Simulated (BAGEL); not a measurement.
# HF/3-21G (density fitting with qzvpp-jkfit) run of TiF4 (SMILES [F][Ti]([F])([F])[F])

What is the vertical ionisation energy of TiF4 at HF/3-21G (density fitting with qzvpp-jkfit)? 

The results are computed with BAGEL 1.2.2.

8 further runs of the same task are left out: 7 that didn't finish, 1 set aside as unsound or not needed.

## (1) Starting point

The species is TiF4 (5 atoms), meant as a singlet with charge 0. SMILES: `[F][Ti]([F])([F])[F]`. Geometry: a GFN2-xTB relaxation, a rough one for these elements and not checked as a minimum.

Bond lengths: Ti1–F2 1.692 Å, Ti1–F3 1.692 Å, Ti1–F4 1.692 Å, Ti1–F5 1.692 Å. Angles: F2–Ti1–F3 109.5°, F2–Ti1–F4 109.5°, F2–Ti1–F5 109.5°, F3–Ti1–F4 109.5°, F3–Ti1–F5 109.5°, F4–Ti1–F5 109.5°.

## (2) The energy at HF/3-21G (density fitting with qzvpp-jkfit)

Contents of calc.json:

```json
{ "bagel" : [

{
  "title" : "molecule",
  "basis" : "3-21g",
  "df_basis" : "qzvpp-jkfit",
  "angstrom" : "true",
  "geometry" : [
    { "atom" : "Ti", "xyz" : [   -0.000040,   -0.000090,   -0.000060 ] },
    { "atom" : "F", "xyz" : [    0.009040,   -0.015130,    1.692100 ] },
    { "atom" : "F", "xyz" : [    1.592360,    0.008920,   -0.572410 ] },
    { "atom" : "F", "xyz" : [   -0.804000,    1.384760,   -0.547370 ] },
    { "atom" : "F", "xyz" : [   -0.797350,   -1.378470,   -0.572260 ] }
  ]
},
{
  "title" : "hf"
},
{
  "title" : "print",
  "file" : "orbitals.molden",
  "orbitals" : "true"
}

]}
```

Started as:

```sh
$ BAGEL_NUM_THREADS=1 BAGEL calc.json > calc.out
```

The log of the run:

```text
* using 1 threads per process

  ===============================================================
  ===============================================================

  *** Geometry ***

  { "atom" : "Ti", "xyz" : [     -0.000076,     -0.000170,     -0.000113 ] },
  { "atom" : "F", "xyz" : [      0.017083,     -0.028592,      3.197606 ] },
  { "atom" : "F", "xyz" : [      3.009124,      0.016856,     -1.081698 ] },
  { "atom" : "F", "xyz" : [     -1.519340,      2.616817,     -1.034379 ] },
  { "atom" : "F", "xyz" : [     -1.506773,     -2.604931,     -1.081415 ] },

  Number of auxiliary basis functions:      572

  Since a DF basis is specified, we compute 2- and 3-index integrals:
    o Being stored without compression. Storage requirement is 0.018 GB

  Number of basis functions:       63
  Number of electrons      :       58

    * METHOD: MOLECULE                             0.67

  *** RHF ***

  === Nuclear Repulsion ===
   340.7431996135

      * DIIS with orbital gradients will be used.

  === RHF iteration (3-21g) ===
      0      -1239.65741645          0.03925682           0.13
      1      -1239.59457037          0.05139643           0.13
      2      -1240.16413838          0.00246740           0.13
      3      -1240.16608351          0.00051267           0.13
      4      -1240.16622085          0.00012991           0.13
      5      -1240.16623752          0.00003381           0.13
      6      -1240.16623905          0.00000816           0.13
      7      -1240.16623911          0.00000129           0.13
      8      -1240.16623911          0.00000047           0.13
      9      -1240.16623911          0.00000017           0.13
     10      -1240.16623911          0.00000003           0.13
     11      -1240.16623911          0.00000001           0.13
     12      -1240.16623911          0.00000000           0.14
    * SCF iteration converged.

    * Permanent dipole moment:
           (    0.000204,     0.000653,     0.000429) a.u.

    * METHOD: HF                                   2.02

    * METHOD: PRINT                                0.01

  ===============================================================
```

Run time: 3.3 s. Hardware: 1 thread of Intel Xeon at 2.50GHz (Skylake/Cascade Lake), shared host.

## (3) The doublet cation, same level

Contents of hf.json:

```json
{ "bagel" : [

{
  "title" : "molecule",
  "basis" : "3-21g",
  "df_basis" : "qzvpp-jkfit",
  "angstrom" : true,
  "geometry" : [
    { "atom" : "Ti", "xyz" : [   -0.000040,   -0.000090,   -0.000060 ] },
    { "atom" : "F", "xyz" : [    0.009040,   -0.015130,    1.692100 ] },
    { "atom" : "F", "xyz" : [    1.592360,    0.008920,   -0.572410 ] },
    { "atom" : "F", "xyz" : [   -0.804000,    1.384760,   -0.547370 ] },
    { "atom" : "F", "xyz" : [   -0.797350,   -1.378470,   -0.572260 ] }
  ]
},
{
  "title" : "uhf",
  "charge" : 1,
  "nopen" : 1
},
{
  "title" : "print",
  "file" : "orbitals.molden",
  "orbitals" : true
}

]}
```

Started as:

```sh
$ BAGEL_NUM_THREADS=1 BAGEL hf.json > hf.out
```

The log of the run:

```text
* using 1 threads per process

  ===============================================================
  ===============================================================

  *** Geometry ***

  { "atom" : "Ti", "xyz" : [     -0.000076,     -0.000170,     -0.000113 ] },
  { "atom" : "F", "xyz" : [      0.017083,     -0.028592,      3.197606 ] },
  { "atom" : "F", "xyz" : [      3.009124,      0.016856,     -1.081698 ] },
  { "atom" : "F", "xyz" : [     -1.519340,      2.616817,     -1.034379 ] },
  { "atom" : "F", "xyz" : [     -1.506773,     -2.604931,     -1.081415 ] },

  Number of auxiliary basis functions:      572

  Since a DF basis is specified, we compute 2- and 3-index integrals:
    o Being stored without compression. Storage requirement is 0.018 GB

  Number of basis functions:       63
  Number of electrons      :       58

    * METHOD: MOLECULE                             0.57

  *** Open-shell HF ***

  === Nuclear Repulsion ===
   340.7431996135

      * DIIS with orbital gradients will be used.

  === UHF iteration (3-21g) ===
      0      -1239.10761484          0.06738050           0.20
      1      -1238.90615254          0.11129133           0.20
      2      -1239.16438179          0.07486941           0.23
      3      -1239.57907997          0.00765510           0.24
      4      -1239.59446456          0.00561985           0.27
      5      -1239.60083941          0.00423214           0.25
      6      -1239.61429291          0.00247333           0.25
      7      -1239.62108961          0.00194839           0.21
      8      -1239.62139014          0.00083909           0.18
      9      -1239.62196070          0.00100922           0.25
     10      -1239.62226723          0.00017425           0.25
     11      -1239.62231596          0.00010844           0.25
     12      -1239.62233395          0.00006560           0.25
     13      -1239.62234503          0.00005847           0.26
     14      -1239.62234861          0.00005901           0.26
     15      -1239.62234874          0.00005904           0.26
     16      -1239.62233595          0.00005440           0.25
     17      -1239.62231551          0.00004248           0.26
     18      -1239.62230853          0.00003166           0.26
     19      -1239.62231181          0.00001900           0.26
     20      -1239.62231518          0.00000737           0.26
     21      -1239.62231574          0.00000429           0.26
     22      -1239.62231587          0.00000294           0.26
     23      -1239.62231595          0.00000215           0.26
     24      -1239.62231598          0.00000166           0.26
     25      -1239.62231599          0.00000154           0.26
     26      -1239.62231600          0.00000153           0.26
     27      -1239.62231600          0.00000153           0.26
     28      -1239.62231599          0.00000151           0.26
     29      -1239.62231599          0.00000146           0.26
     30      -1239.62231598          0.00000134           0.26
     31      -1239.62231597          0.00000112           0.27
     32      -1239.62231597          0.00000095           0.29
     33      -1239.62231597          0.00000069           0.25
     34      -1239.62231598          0.00000043           0.21
     35      -1239.62231598          0.00000032           0.21
     36      -1239.62231597          0.00000025           0.23
     37      -1239.62231597          0.00000021           0.28
     38      -1239.62231597          0.00000021           0.26
     39      -1239.62231598          0.00000020           0.27
     40      -1239.62231598          0.00000020           0.20
     41      -1239.62231598          0.00000020           0.24
     42      -1239.62231598          0.00000020           0.23
     43      -1239.62231598          0.00000020           0.27
     44      -1239.62231598          0.00000020           0.30
     45      -1239.62231598          0.00000019           0.28
     46      -1239.62231598          0.00000019           0.28
     47      -1239.62231598          0.00000018           0.28
     48      -1239.62231598          0.00000018           0.28
     49      -1239.62231598          0.00000018           0.28
     50      -1239.62231598          0.00000018           0.27
     51      -1239.62231598          0.00000018           0.26
     52      -1239.62231598          0.00000018           0.25
     53      -1239.62231598          0.00000016           0.25
     54      -1239.62231598          0.00000014           0.26
     55      -1239.62231598          0.00000011           0.25
     56      -1239.62231598          0.00000008           0.20
     57      -1239.62231598          0.00000006           0.19
     58      -1239.62231598          0.00000005           0.20
     59      -1239.62231597          0.00000004           0.27
     60      -1239.62231597          0.00000004           0.26
     61      -1239.62231598          0.00000004           0.26
     62      -1239.62231598          0.00000004           0.26
     63      -1239.62231598          0.00000004           0.26
     64      -1239.62231598          0.00000004           0.20
     65      -1239.62231598          0.00000004           0.26
     66      -1239.62231598          0.00000004           0.25
     67      -1239.62231598          0.00000004           0.25
     68      -1239.62231598          0.00000004           0.25
     69      -1239.62231598          0.00000004           0.31
     70      -1239.62231598          0.00000004           0.29
     71      -1239.62231598          0.00000003           0.28
     72      -1239.62231598          0.00000002           0.29
     73      -1239.62231598          0.00000002           0.24
     74      -1239.62231598          0.00000001           0.23
     75      -1239.62231598          0.00000001           0.29
     76      -1239.62231597          0.00000001           0.29
     77      -1239.62231598          0.00000001           0.32
     78      -1239.62231598          0.00000001           0.31
     79      -1239.62231598          0.00000001           0.27
     80      -1239.62231598          0.00000001           0.32
     81      -1239.62231598          0.00000001           0.29
     82      -1239.62231597          0.00000001           0.28
    * SCF iteration converged.

    * S^2 (UHF) is 0.7523

    * Permanent dipole moment:
           (    0.926120,     1.601361,     0.664924) a.u.

    * METHOD: UHF                                 21.48

    * METHOD: PRINT                                0.01

  ===============================================================
```

Wall time 23 s (1 thread of Intel Xeon at 2.50GHz (Skylake/Cascade Lake), shared host).

## (4) What came out

Level: HF/3-21G (density fitting with qzvpp-jkfit).

| quantity | value |
| --- | --- |
| singlet TiF4: total energy | -1240.16624 Eh |
| singlet TiF4: dipole moment | 0.00 D |
| singlet TiF4: HOMO energy | -17.29 eV |
| singlet TiF4: LUMO energy | 1.60 eV |
| singlet TiF4: HOMO–LUMO gap | 18.89 eV |
| doublet cation: total energy | -1239.62232 Eh |
| doublet cation: ⟨S²⟩ | 0.752 |
| vertical ionisation energy (to the doublet cation) | 14.801 eV |

In words: Removing an electron at fixed nuclei costs 14.80 eV (341 kcal/mol). The negative HOMO energy of the first species, 17.29 eV, lies 2.49 eV above that difference.
